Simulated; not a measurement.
# LaLuO3: the cost of one run

Computed with an electronic-structure code (DFT PBE, scalar-relativistic, plane waves, PAW, unless a step's input says otherwise).

## Step 1: Starting point

The structure is orthorhombic, space group Cmmm (No. 65). The conventional cell has a = 5.863 Å, b = 5.880 Å, c = 4.154 Å, α = 90.00°, β = 90.00°, γ = 90.00°. Around La (site symmetry mmm) lie 12 O at 2.93 to 2.94 Å. Lu (site symmetry mmm) has 6 O at 2.08 Å as nearest neighbours. O (site symmetry mmm) is surrounded by 2 Lu at 2.08 Å and 4 La at 2.93 to 2.94 Å. Around O (site symmetry 2/m) lie 2 Lu at 2.08 Å and 4 La at 2.94 Å.

As a file:

```xyz
5
Lattice="2.9317 -2.9398 0.0000 2.9317 2.9398 0.0000 0.0000 0.0000 4.1543" Properties=species:S:1:pos:R:3 pbc="T T T"
La    2.9317    0.0000    2.0772
Lu    0.0000    0.0000    0.0000
O     0.0000    0.0000    2.0772
O     1.4658   -1.4699    0.0000
O     1.4658    1.4699    0.0000
```

The cell is invented: species swapped into a database cell of SrNiO3 (Cmmm, No. 65), with La on the Sr sites and Lu on the Ni sites. Lengths come from tabulated atomic sizes and are only a guess.

## Step 2: A first look at the guess

File input.yaml:

```yaml
crystal:
  lattice:
    - [2.93166903, -2.93975625, 0.0]
    - [2.93166903, 2.93975625, 0.0]
    - [0.0, 0.0, 4.15434171]
  atoms:
    - { symbol: La, position: [0.5, 0.5, 0.5] }
    - { symbol: Lu, position: [0.0, 0.0, 0.0] }
    - { symbol: O, position: [0.0, 0.0, 0.5] }
    - { symbol: O, position: [0.5, 0.0, 0.0] }
    - { symbol: O, position: [0.0, 0.5, 0.0] }
basis:
  ecutwfc: 420
kpoints:
  mp_grid: { grid: [4, 4, 4] }
hamiltonian:
  xc: pbe
scf:
  occupations: { method: gaussian, width: 0.1 }
  lower_state_search: "off"
output:
  forces: true
  stress: true
  eigenvalues: true
```

Launch:

```console
dft run input.yaml --threads 1 --pin off --max-ram 2560MiB --backend cpu --events-out ev --progress --plain --runs-dir out
```

**Question.** How long does this run take on 1 thread of Intel Xeon at 2.70GHz, shared host, and how much memory does it need?

About 4.2 s, with a peak of 0.41 GiB.
